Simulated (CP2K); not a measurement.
# SiH2O2F (SMILES O[Si](O)F) at PM6

Aim: the energy change on altering one bond length of SiH2O2F at PM6, from 2 runs. 

Program for the calculation: CP2K 2026.2.

3 further runs of the same task are left out: 2 that didn't finish, 1 set aside as unsound or not needed. Runs told in other sessions of the task aren't counted.

**1. Starting point**

The species is SiH2O2F (6 atoms), meant as a doublet with charge 0. SMILES: `O[Si](O)F`. Geometry: relaxed at PBE0-D4/def2-TZVP. This is one conformer, not always the lowest.

Bond lengths: O1–Si2 1.630 Å, Si2–O3 1.639 Å, Si2–F4 1.594 Å, O1–H5 0.959 Å, O3–H6 0.959 Å. Angles: O1–Si2–O3 107.8°, O1–Si2–F4 105.4°, O3–Si2–F4 111.3°, Si2–O1–H5 117.1°, Si2–O3–H6 117.8°.

**2. A single-point energy at PM6**

Contents of qs.inp:

```
&FORCE_EVAL
 METHOD Quickstep
 &DFT
  CHARGE 0
  MULTIPLICITY 2
  UKS T
  &QS
   METHOD PM6
   EPS_DEFAULT 1.0E-10
   &SE
    &COULOMB
     CUTOFF [angstrom] 50
     RC_RANGE [angstrom] 0
    &END
    &EXCHANGE
     CUTOFF [angstrom] 50
     RC_RANGE [angstrom] 0
    &END
   &END
  &END
  &POISSON
   PERIODIC NONE
   POISSON_SOLVER ANALYTIC
  &END
  &SCF
   SCF_GUESS ATOMIC
   EPS_SCF 1.0E-07
   MAX_SCF 30
   &OT ON
    MINIMIZER DIIS
    PRECONDITIONER FULL_ALL
   &END
   &OUTER_SCF
    EPS_SCF 1.0E-07
    MAX_SCF 10
   &END
  &END
  &PRINT
   &MOMENTS
    PERIODIC F
    REFERENCE COM
    MAX_MOMENT 1
   &END
   &MO_CUBES
    NLUMO 5
    NHOMO -1
    WRITE_CUBE F
   &END
   &HIRSHFELD OFF
   &END
  &END
 &END
 &SUBSYS
  &CELL
   ABC [angstrom] 10.1 10.8 10.9
   PERIODIC NONE
  &END
  &COORD
   O     -0.887300     1.032000    -0.626300
   Si     0.382900     0.026200    -0.446500
   O      0.346300    -0.560700     1.083400
   F      0.159400    -1.133900    -1.516300
   H     -1.051600     1.658800     0.081100
   H      1.092300    -1.086600     1.378500
  &END
  &TOPOLOGY
   &CENTER_COORDINATES
   &END
  &END
 &END
&END

&GLOBAL
 PROJECT_NAME qs
 RUN_TYPE ENERGY
 PRINT_LEVEL MEDIUM
&END
```

Launch:

```bash
OMP_NUM_THREADS=1 cp2k.psmp qs.inp > qs.out
```

The log of the run:

```text
CP2K| version string:                                       CP2K version 2026.2
[...]
 GLOBAL| Method name                                                        CP2K
[...]
 GLOBAL| Run type                                                         ENERGY
[...]
                             - Atoms:                                          6
[...]
                             - Spherical basis functions:                     23
[...]
 Number of electrons:                                                         13
[...]
     1 OT DIIS     0.15E+00    0.0     0.18484770       -38.1140360219 -3.81E+01
[...]
    14 OT DIIS     0.15E+00    0.0     0.00000004       -42.5152605690 -4.96E-12
  *** SCF run converged in    14 steps ***
  Core-core repulsion energy [eV]:                           1332.06998735482944
  Core Hamiltonian energy [eV]:                             -1965.38712908754292
  Two-electron integral energy [eV]:                        -1047.16386674332171
  Electronic energy [eV]:                                   -2488.96906245920400
  Total energy [eV]:                                        -1156.89907510437433
  Atomic reference energy [eV]:                              1148.53774396996619
  Heat of formation [kcal/mol]:                              -192.81689184021019
[...]
 SE_DIPOLE| Moment [Debye]         -1.95099518      -1.16199747      -2.26957188
 SE_DIPOLE| Derivative [a.u.]       0.00000000       0.00000000       0.00000000
 *** WARNING in qs_scf_post_se.F:140 :: Printing of MO cube files not ***
 *** implemented for Semi-Empirical method.                           ***
 ENERGY| Total FORCE_EVAL ( QS ) energy [hartree]            -42.515260568992773
[...]
```

Wall time 0.71 s (1 thread of Arm Neoverse V2, shared host).

**3. The distorted shape**

Contents of run.inp:

```
&GLOBAL
 PROJECT run
 RUN_TYPE ENERGY
 PRINT_LEVEL MEDIUM
&END GLOBAL

&FORCE_EVAL
 METHOD Quickstep
 &DFT
  CHARGE 0
  MULTIPLICITY 2
  SPIN_POLARIZED T
  &QS
   METHOD PM6
   EPS_DEFAULT 1.0E-10
   &SE
    &COULOMB
     CUTOFF [angstrom] 50
     RC_RANGE [angstrom] 0
    &END COULOMB
    &EXCHANGE
     CUTOFF [angstrom] 50
     RC_RANGE [angstrom] 0
    &END EXCHANGE
   &END SE
  &END QS
  &POISSON
   PERIODIC NONE
   POISSON_SOLVER ANALYTIC
  &END POISSON
  &SCF
   SCF_GUESS ATOMIC
   EPS_SCF 1.0E-07
   MAX_SCF 30
   &OT ON
    MINIMIZER DIIS
    PRECONDITIONER FULL_ALL
   &END OT
   &OUTER_SCF
    EPS_SCF 1.0E-07
    MAX_SCF 10
   &END OUTER_SCF
  &END SCF
  &PRINT
   &MOMENTS
    PERIODIC F
    REFERENCE COM
    MAX_MOMENT 1
   &END MOMENTS
   &MO_CUBES
    NLUMO 5
    NHOMO -1
    WRITE_CUBE F
   &END MO_CUBES
   &HIRSHFELD OFF
   &END HIRSHFELD
  &END PRINT
 &END DFT
 &SUBSYS
  &CELL
   ABC [angstrom] 10.1 11.7 11.8
   PERIODIC NONE
  &END CELL
  &COORD
   O     -0.708496     1.960100     0.229558
   Si     0.561704     0.954300     0.409358
   O      0.525104     0.367400     1.939258
   F      0.159400    -1.133900    -1.516300
   H     -0.872796     2.586900     0.936958
   H      1.271104    -0.158500     2.234358
  &END COORD
  &TOPOLOGY
   &CENTER_COORDINATES
   &END CENTER_COORDINATES
  &END TOPOLOGY
 &END SUBSYS
&END FORCE_EVAL
```

Launch:

```bash
OMP_NUM_THREADS=1 cp2k.psmp -i run.inp -o run.out
```

The log of the run:

```text
CP2K| version string:                                       CP2K version 2026.2
[...]
 GLOBAL| Method name                                                        CP2K
[...]
 GLOBAL| Run type                                                         ENERGY
[...]
                             - Atoms:                                          6
[...]
                             - Spherical basis functions:                     23
[...]
 Number of electrons:                                                         13
[...]
     1 OT DIIS     0.15E+00    0.0     0.18852630       -38.2731774561 -3.83E+01
[...]
    26 OT DIIS     0.15E+00    0.0     0.00000009       -42.3378462880 -3.65E-11
  *** SCF run converged in    26 steps ***
  Core-core repulsion energy [eV]:                           1157.96373592968962
  Core Hamiltonian energy [eV]:                             -1970.37883367466816
  Two-electron integral energy [eV]:                         -679.31257851467876
  Electronic energy [eV]:                                   -2310.03512293200765
  Total energy [eV]:                                        -1152.07138700231803
  Atomic reference energy [eV]:                              1148.53774396996619
  Heat of formation [kcal/mol]:                               -81.48775062466227
[...]
 SE_DIPOLE| Moment [Debye]         -2.93630951      -4.57522470      -5.10521422
 SE_DIPOLE| Derivative [a.u.]       0.00000000       0.00000000       0.00000000
 *** WARNING in qs_scf_post_se.F:140 :: Printing of MO cube files not ***
 *** implemented for Semi-Empirical method.                           ***
 ENERGY| Total FORCE_EVAL ( QS ) energy [hartree]            -42.337846287987979
[...]
```

Wall time 0.87 s (1 thread of Arm Neoverse V2, shared host).

**4. Summary of results**

Level: PM6.

| quantity | value |
| --- | --- |
| first shape: total energy | -42.51526 Eh |
| first shape: dipole moment | 3.21 D |
| first shape: heat of formation | -192.8 kcal/mol |
| distorted shape: total energy | -42.33785 Eh |
| distorted shape: dipole moment | 7.46 D |
| distorted shape: heat of formation | -81.5 kcal/mol |
| energy change with the Si2–F4 bond stretched from 1.594 to 2.869 Å | 4.828 eV |

In words: With the Si2–F4 bond stretched from 1.594 to 2.869 Å the energy rises by 4.83 eV (466 kJ/mol). The first shape isn't relaxed at this level, so the change isn't measured from a minimum.
